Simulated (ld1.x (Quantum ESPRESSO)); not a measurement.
# A TM potential for Pa, from input to tests, part 2 of 2

Aim: build the potential from the settings below, then test how well it stands in for the atom: other configurations, scattering, ghost states and the plane-wave cutoff that it needs.

ld1.x (Quantum ESPRESSO) 7.5; PBE, scalar-relativistic. Step numbers count through all parts.

## 3. Transferability test

Pa.test.in

```
 &input
   title='Pa', zed=91., rel=1, dft='PBE', iswitch=2,
   config='[Rn] 5f2 6d1 7s2 7p0'
 /
 &test
   file_pseudo='Pa.UPF', nconf=8,
   configts(1)='5f2 6d1 7s2 7p0',
   configts(2)='5f2 6d1 7s1 7p0',
   configts(3)='5f2 6d1 7s0 7p0',
   configts(4)='5f2 6d0 7s0 7p0',
   configts(5)='5f1 6d1 7s2 7p0',
   configts(6)='5f3 6d0 7s2 7p0',
   configts(7)='5f2 6d1 7s0 7p1',
   configts(8)='5f2 6d1 7s0 7p2'
 /
```

The run is started by

```console
ld1.x < Pa.test.in > Pa.test.out
```

Pa.test.out, the pseudopotential blocks, each with the warnings that came before it:

```text
     ---------------------- Testing the pseudopotential ----------------------

     Pa
     scalar relativistic calculation

     atomic number is 91.00   valence charge is  5.00
     dft =PBE   lsd =0 sic =0 latt =0  beta=0.20 tr2=1.0E-14
     mesh =1291 r(mesh) = 100.90107 xmin = -7.00 dx = 0.01250

     n l     nl             e AE (Ry)        e PS (Ry)    De AE-PS (Ry)
     4 3     5F   1( 2.00)       -0.17264       -0.17264       -0.00001
     3 2     6D   1( 1.00)       -0.17386       -0.17386       -0.00000
     1 0     7S   1( 2.00)       -0.30586       -0.30586        0.00000
     2 1     7P   1( 0.00)       -0.08557       -0.08558        0.00001

     eps = 2.1E-15  iter =  4

     Etot =  -54411.832581 Ry,  -27205.916291 Ha, -740310.696359 eV
     Etotps =   -30.308841 Ry,     -15.154421 Ha,    -412.372791 eV

     Ekin =      20.288919 Ry,      10.144459 Ha,     276.044802 eV
     Encl =     -12.273213 Ry,      -6.136606 Ha,    -166.985567 eV
     Ehrt =       7.840566 Ry,       3.920283 Ha,     106.676332 eV
     Ecxc =     -26.007501 Ry,     -13.003751 Ha,    -353.850081 eV
     (Ecc =     -21.594596 Ry,     -10.797298 Ha,    -293.809441 eV)
     Epseu=     -20.157612 Ry,     -10.078806 Ha,    -274.258277 eV

     ---------------------- End of pseudopotential test ----------------------

     ---------------------- Testing the pseudopotential ----------------------

     Pa
     scalar relativistic calculation

     atomic number is 91.00   valence charge is  5.00
     dft =PBE   lsd =0 sic =0 latt =0  beta=0.20 tr2=1.0E-14
     mesh =1291 r(mesh) = 100.90107 xmin = -7.00 dx = 0.01250

     n l     nl             e AE (Ry)        e PS (Ry)    De AE-PS (Ry)
     4 3     5F   1( 2.00)       -0.60702       -0.60652       -0.00050
     3 2     6D   1( 1.00)       -0.57425       -0.57582        0.00156
     1 0     7S   1( 1.00)       -0.67047       -0.67276        0.00229
     2 1     7P   1( 0.00)       -0.38894       -0.39017        0.00122

     eps = 1.7E-15  iter =  7

     Etot =  -54411.348346 Ry,  -27205.674173 Ha, -740304.108003 eV
     Etotps =   -29.823523 Ry,     -14.911762 Ha,    -405.769704 eV
     dEtot_ae =       0.484235 Ry
     dEtot_ps =       0.485318 Ry,   Delta E=      -0.001083 Ry

     Ekin =      20.503676 Ry,      10.251838 Ha,     278.966720 eV
     Encl =     -10.165253 Ry,      -5.082626 Ha,    -138.305308 eV
     Ehrt =       5.936809 Ry,       2.968404 Ha,      80.774396 eV
     Ecxc =     -25.721877 Ry,     -12.860939 Ha,    -349.963968 eV
     (Ecc =     -21.594596 Ry,     -10.797298 Ha,    -293.809441 eV)
     Epseu=     -20.376878 Ry,     -10.188439 Ha,    -277.241544 eV

     ---------------------- End of pseudopotential test ----------------------

     Warning: n=4, l=3 expected 0 nodes, found 1
     ---------------------- Testing the pseudopotential ----------------------

     Pa
     scalar relativistic calculation

     atomic number is 91.00   valence charge is  5.00
     dft =PBE   lsd =0 sic =0 latt =0  beta=0.20 tr2=1.0E-14
     mesh =1291 r(mesh) = 100.90107 xmin = -7.00 dx = 0.01250

     n l     nl             e AE (Ry)        e PS (Ry)    De AE-PS (Ry)
     4 3     5F   1( 2.00)       -1.10799       -1.12077        0.01278  !
     3 2     6D   1( 1.00)       -1.02887       -1.03884        0.00996  !
     1 0     7S   1( 0.00)       -1.07505       -1.08677        0.01172  !
     2 1     7P   1( 0.00)       -0.73429       -0.74266        0.00837  !

     eps = 1.4E-16  iter =  7

     Etot =  -54410.479229 Ry,  -27205.239614 Ha, -740292.283059 eV
     Etotps =   -28.947876 Ry,     -14.473938 Ha,    -393.855920 eV
     dEtot_ae =       1.353353 Ry
     dEtot_ps =       1.360965 Ry,   Delta E=      -0.007612 Ry

     Ekin =      20.695394 Ry,      10.347697 Ha,     281.575176 eV
     Encl =      -7.856189 Ry,      -3.928095 Ha,    -106.888897 eV
     Ehrt =       4.175242 Ry,       2.087621 Ha,      56.807055 eV
     Ecxc =     -25.380866 Ry,     -12.690433 Ha,    -345.324280 eV
     (Ecc =     -21.594596 Ry,     -10.797298 Ha,    -293.809441 eV)
     Epseu=     -20.581456 Ry,     -10.290728 Ha,    -280.024974 eV

     ---------------------- End of pseudopotential test ----------------------

     ---------------------- Testing the pseudopotential ----------------------

     Pa
     scalar relativistic calculation

     atomic number is 91.00   valence charge is  5.00
     dft =PBE   lsd =0 sic =0 latt =0  beta=0.20 tr2=1.0E-14
     mesh =1291 r(mesh) = 100.90107 xmin = -7.00 dx = 0.01250

     n l     nl             e AE (Ry)        e PS (Ry)    De AE-PS (Ry)
     4 3     5F   1( 2.00)       -1.78363       -1.83969        0.05605  !
     3 2     6D   1( 0.00)       -1.61067       -1.63733        0.02666  !
     1 0     7S   1( 0.00)       -1.57433       -1.61039        0.03606  !
     2 1     7P   1( 0.00)       -1.15509       -1.18536        0.03027  !

     eps = 1.6E-17  iter =  7

     Etot =  -54409.164568 Ry,  -27204.582284 Ha, -740274.396186 eV
     Etotps =   -27.614873 Ry,     -13.807436 Ha,    -375.719486 eV
     dEtot_ae =       2.668014 Ry
     dEtot_ps =       2.693968 Ry,   Delta E=      -0.025955 Ry

     Ekin =      19.728718 Ry,       9.864359 Ha,     268.422888 eV
     Encl =      -5.326621 Ry,      -2.663311 Ha,     -72.472371 eV
     Ehrt =       2.399742 Ry,       1.199871 Ha,      32.650156 eV
     Ecxc =     -24.743674 Ry,     -12.371837 Ha,    -336.654839 eV
     (Ecc =     -21.594596 Ry,     -10.797298 Ha,    -293.809441 eV)
     Epseu=     -19.673038 Ry,      -9.836519 Ha,    -267.665321 eV

     ---------------------- End of pseudopotential test ----------------------

     ---------------------- Testing the pseudopotential ----------------------

     Pa
     scalar relativistic calculation

     atomic number is 91.00   valence charge is  5.00
     dft =PBE   lsd =0 sic =0 latt =0  beta=0.20 tr2=1.0E-14
     mesh =1291 r(mesh) = 100.90107 xmin = -7.00 dx = 0.01250

     n l     nl             e AE (Ry)        e PS (Ry)    De AE-PS (Ry)
     4 3     5F   1( 1.00)       -0.92804       -1.01160        0.08356  !
     3 2     6D   1( 1.00)       -0.71225       -0.72202        0.00977  !
     1 0     7S   1( 2.00)       -0.75708       -0.75720        0.00013
     2 1     7P   1( 0.00)       -0.43811       -0.42867       -0.00943  !

     eps = 6.4E-15  iter = 10

     Etot =  -54411.294897 Ry,  -27205.647449 Ha, -740303.380798 eV
     Etotps =   -29.728255 Ry,     -14.864127 Ha,    -404.473508 eV
     dEtot_ae =       0.537684 Ry
     dEtot_ps =       0.580587 Ry,   Delta E=      -0.042903 Ry

     Ekin =      11.989863 Ry,       5.994931 Ha,     163.130395 eV
     Encl =     -10.040720 Ry,      -5.020360 Ha,    -136.610957 eV
     Ehrt =       5.084089 Ry,       2.542044 Ha,      69.172550 eV
     Ecxc =     -24.913609 Ry,     -12.456804 Ha,    -338.966913 eV
     (Ecc =     -21.594596 Ry,     -10.797298 Ha,    -293.809441 eV)
     Epseu=     -11.847877 Ry,      -5.923939 Ha,    -161.198585 eV

     ---------------------- End of pseudopotential test ----------------------

     BEWARE! Errors in PS-KS equations
     Warning: n=1, l=0 expected 0 nodes, found 1
     Warning: n=3, l=2 expected 0 nodes, found 1
     ---------------------- Testing the pseudopotential ----------------------

     Pa
     scalar relativistic calculation

     atomic number is 91.00   valence charge is  5.00
     dft =PBE   lsd =0 sic =0 latt =0  beta=0.20 tr2=1.0E-14
     mesh =1291 r(mesh) = 100.90107 xmin = -7.00 dx = 0.01250

     n l     nl             e AE (Ry)        e PS (Ry)    De AE-PS (Ry)
     4 3     5F   1( 3.00)       -0.01732       -0.00014       -0.01718  !
     3 2     6D   1( 0.00)       -0.12985       -0.12985        0.00000
     1 0     7S   1( 2.00)       -0.28226       -0.22724       -0.05502  !
     2 1     7P   1( 0.00)       -0.08049       -0.02415       -0.05634  !

     eps = 7.1E-15  iter = 26

     Etot =  -54411.773926 Ry,  -27205.886963 Ha, -740309.898312 eV
     Etotps =   -22.049502 Ry,     -11.024751 Ha,    -299.998760 eV
     dEtot_ae =       0.058655 Ry
     dEtot_ps =       8.259339 Ry,   Delta E=      -8.200684 Ry

     Ekin =      -0.454907 Ry,      -0.227453 Ha,      -6.189319 eV
     Encl =       0.000000 Ry,       0.000000 Ha,       0.000000 eV
     Ehrt =       0.000000 Ry,       0.000000 Ha,       0.000000 eV
     Ecxc =     -21.594596 Ry,     -10.797298 Ha,    -293.809441 eV
     (Ecc =     -21.594596 Ry,     -10.797298 Ha,    -293.809441 eV)

     ---------------------- End of pseudopotential test ----------------------

     ---------------------- Testing the pseudopotential ----------------------

     Pa
     scalar relativistic calculation

     atomic number is 91.00   valence charge is  5.00
     dft =PBE   lsd =0 sic =0 latt =0  beta=0.20 tr2=1.0E-14
     mesh =1291 r(mesh) = 100.90107 xmin = -7.00 dx = 0.01250

     n l     nl             e AE (Ry)        e PS (Ry)    De AE-PS (Ry)
     4 3     5F   1( 2.00)       -0.69980       -0.71010        0.01030  !
     3 2     6D   1( 1.00)       -0.64583       -0.65162        0.00579  !
     1 0     7S   1( 0.00)       -0.72650       -0.73135        0.00485
     2 1     7P   1( 1.00)       -0.43921       -0.43961        0.00040

     eps = 9.5E-15  iter = 12

     Etot =  -54411.063845 Ry,  -27205.531922 Ha, -740300.237167 eV
     Etotps =   -29.536290 Ry,     -14.768145 Ha,    -401.861701 eV
     dEtot_ae =       0.768736 Ry
     dEtot_ps =       0.772551 Ry,   Delta E=      -0.003814 Ry

     Ekin =      20.724173 Ry,      10.362087 Ha,     281.966742 eV
     Encl =      -9.861956 Ry,      -4.930978 Ha,    -134.178752 eV
     Ehrt =       5.586861 Ry,       2.793430 Ha,      76.013112 eV
     Ecxc =     -25.602632 Ry,     -12.801316 Ha,    -348.341556 eV
     (Ecc =     -21.594596 Ry,     -10.797298 Ha,    -293.809441 eV)
     Epseu=     -20.382736 Ry,     -10.191368 Ha,    -277.321247 eV

     ---------------------- End of pseudopotential test ----------------------

     BEWARE! Errors in PS-KS equations
     ---------------------- Testing the pseudopotential ----------------------

     Pa
     scalar relativistic calculation

     atomic number is 91.00   valence charge is  5.00
     dft =PBE   lsd =0 sic =0 latt =0  beta=0.20 tr2=1.0E-14
     mesh =1291 r(mesh) = 100.90107 xmin = -7.00 dx = 0.01250

     n l     nl             e AE (Ry)        e PS (Ry)    De AE-PS (Ry)
     4 3     5F   1( 2.00)       -0.35755       -0.37188        0.01433  !
     3 2     6D   1( 1.00)       -0.31580       -0.32234        0.00654  !
     1 0     7S   1( 0.00)       -0.41545       -0.41926        0.00381
     2 1     7P   1( 2.00)       -0.16991       -0.16923       -0.00069

     eps = 9.3E-15  iter = 20

     Etot =  -54411.365630 Ry,  -27205.682815 Ha, -740304.343161 eV
     Etotps =   -29.837829 Ry,     -14.918915 Ha,    -405.964346 eV
     dEtot_ae =       0.466951 Ry
     dEtot_ps =       0.471012 Ry,   Delta E=      -0.004061 Ry

     Ekin =      20.751618 Ry,      10.375809 Ha,     282.340149 eV
     Encl =     -11.570645 Ry,      -5.785322 Ha,    -157.426641 eV
     Ehrt =       7.063511 Ry,       3.531756 Ha,      96.103969 eV
     Ecxc =     -25.810439 Ry,     -12.905220 Ha,    -351.168918 eV
     (Ecc =     -21.594596 Ry,     -10.797298 Ha,    -293.809441 eV)
     Epseu=     -20.271875 Ry,     -10.135937 Ha,    -275.812905 eV

     ---------------------- End of pseudopotential test ----------------------
```

2 tests gave no usable energy difference (5f3 6d0 7s2 7p0; 5f2 6d1 7s0 7p2).

Energies count from the reference configuration 5f2 6d1 7s2 7p0; the error is all-electron less pseudo. A star marks tests that logged a warning.

| valence configuration | charge | ΔE all-electron (eV) | error AE − PS (meV) |
| --- | --- | --- | --- |
| 5f2 6d1 7s1 7p0 | +1 | 6.588 | -15 |
| 5f2 6d1 7s0 7p0 * | +2 | 18.413 | -104 |
| 5f2 6d0 7s0 7p0 | +3 | 36.300 | -353 |
| 5f1 6d1 7s2 7p0 | +1 | 7.316 | -584 |
| 5f2 6d1 7s0 7p1 | +1 | 10.459 | -52 |

## 4. Does it scatter like the atom?

Taken from the files of the generation run. The phase is arctan(r·u′/u) with u = r·R, unwrapped, with energies in Ry. A pole is an energy at which the radial function vanishes at the test radius. The pseudo phase is shifted by a multiple of π to meet the all-electron one at the reference energy. Levels narrower than the energy grid can be missing from the poles. The last column is the largest difference on the grid between −1 and +1 Ry.

| channel | radius (bohr) | reference (Ry) | poles AE | poles PS | window around the reference with phases within 0.05 rad (Ry) | largest difference near zero (rad) |
| --- | --- | --- | --- | --- | --- | --- |
| s | 4.57 | -0.31 | 0.17, 3.07 | 0.14, 1.18, 4.00 | below 0.4 | 2.509 |
| p | 4.57 | -0.09 | -1.64, 0.91, 4.11 | 0.76, 2.61 | -1.6 to 0.8 | 0.053 |
| d | 4.57 | -0.17 | 0.01, 2.17 | 0.02, 2.95 | below 0.4 | 0.746 |
| f | 4.57 | -0.17 | -0.15, 1.55, 4.19 | -0.15, 2.46 | below 0.1 | 1.227 |

Phases (rad) along the scan:

| E (Ry) | s AE | s PS | d AE | d PS |
| --- | --- | --- | --- | --- |
| -2.00 | 1.394 | 1.394 | 1.411 | 1.412 |
| -1.52 | 1.355 | 1.355 | 1.385 | 1.387 |
| -1.04 | 1.271 | 1.269 | 1.338 | 1.341 |
| -0.56 | 0.825 | 0.820 | 1.197 | 1.205 |
| -0.08 | -1.407 | -1.411 | -1.422 | -1.417 |
| 0.40 | -1.652 | -1.697 | -1.843 | -1.789 |
| 0.88 | -1.823 | -4.332 | -2.908 | -2.162 |
| 1.36 | -2.630 | -4.780 | -4.462 | -3.980 |
| 1.84 | -4.395 | -4.966 | -4.652 | -4.509 |
| 2.32 | -4.606 | -6.198 | -4.735 | -4.634 |
| 2.80 | -4.683 | -7.602 | -4.810 | -4.697 |
| 3.28 | -4.733 | -7.761 | -4.949 | -4.743 |
| 3.76 | -4.781 | -7.828 | -6.100 | -4.793 |
| 4.24 | -4.852 | -7.878 | -7.609 | -4.873 |
| 4.72 | -5.059 | -7.941 | -7.757 | -5.161 |

## 5. Plane-wave convergence, by spherical Bessel functions

A separate test, outside the generator: the pseudo-atom's Hamiltonian at the reference potential is diagonalised in spherical Bessel functions j_l(qr) that vanish at 20 bohr, with q² up to the cutoff.

All-electron valence levels (Ry): 7s -0.3059, 6d -0.1739, 5f -0.1726, 7p -0.0856. The lowest levels of each channel (Ry) by cutoff; the last column sums, over occupied levels, occupation times the distance from the level at 400 Ry. A positive value at high cutoff is not a bound level.

| cutoff (Ry) | s #1 | d #1 | f #1 | p #1 | Σ f·Δε (mRy) |
| --- | --- | --- | --- | --- | --- |
| 8 | -0.3057 | -0.1714 | 0.0925 | -0.0855 | 533.0 |
| 18 | -0.3059 | -0.1737 | 0.0924 | -0.0855 | 530.3 |
| 30 | -0.3059 | -0.1738 | 0.0923 | -0.0855 | 529.9 |
| 50 | -0.3059 | -0.1739 | -0.0303 | -0.0855 | 284.7 |
| 70 | -0.3059 | -0.1739 | -0.1622 | -0.0855 | 20.8 |
| 80 | -0.3059 | -0.1739 | -0.1710 | -0.0855 | 3.3 |
| 90 | -0.3059 | -0.1739 | -0.1723 | -0.0855 | 0.7 |
| 110 | -0.3059 | -0.1739 | -0.1726 | -0.0855 | 0.1 |
| 400 | -0.3059 | -0.1739 | -0.1726 | -0.0855 | 0.0 |

The sum stays within 10 mRy from 80 Ry and within 1 mRy from 90 Ry. The sum leaves out empty levels, which can need more. Ghost test: no level below the all-electron spectrum of its channel (s, d, f, p tested).

## 6. Results

The summary covers parts 1 to 2.

| quantity | value |
| --- | --- |
| cutoffs for 10 and 1 mRy, occupied levels | 80 Ry and 90 Ry |
| bound ghosts | none found |
| largest test error (AE − PS) | -584 meV, for 5f1 6d1 7s2 7p0 (2 tests unsolved) |
| largest phase difference near zero energy, channels read | 2.509 rad |

What this shows: By total energies transferability is poor: the largest error is 584 meV on 7.3 eV, for 5f1 6d1 7s2 7p0. Of the tests 2 gave no usable energy difference, which is a warning in itself. The potential is hard: the looser tolerance needs 80 Ry. The slowest occupied level is 5f: taken alone it needs 90 Ry to come within 1 mRy, against 10 Ry for 6d. The Bessel-basis test finds no level below the valence levels. Near zero energy the largest phase difference among the channels read is 2.51 rad, in the s channel. The pseudo curves have a pole with no partner nearby in the atom's: s at 1.18 Ry. At positive energy that is a spurious or a displaced resonance. These are tests on the free atom; a crystal test is still owed.

Timing: the calculation behind this needed 2.5 s of wall time on one thread of Arm Neoverse V1. The machine was shared with other jobs.
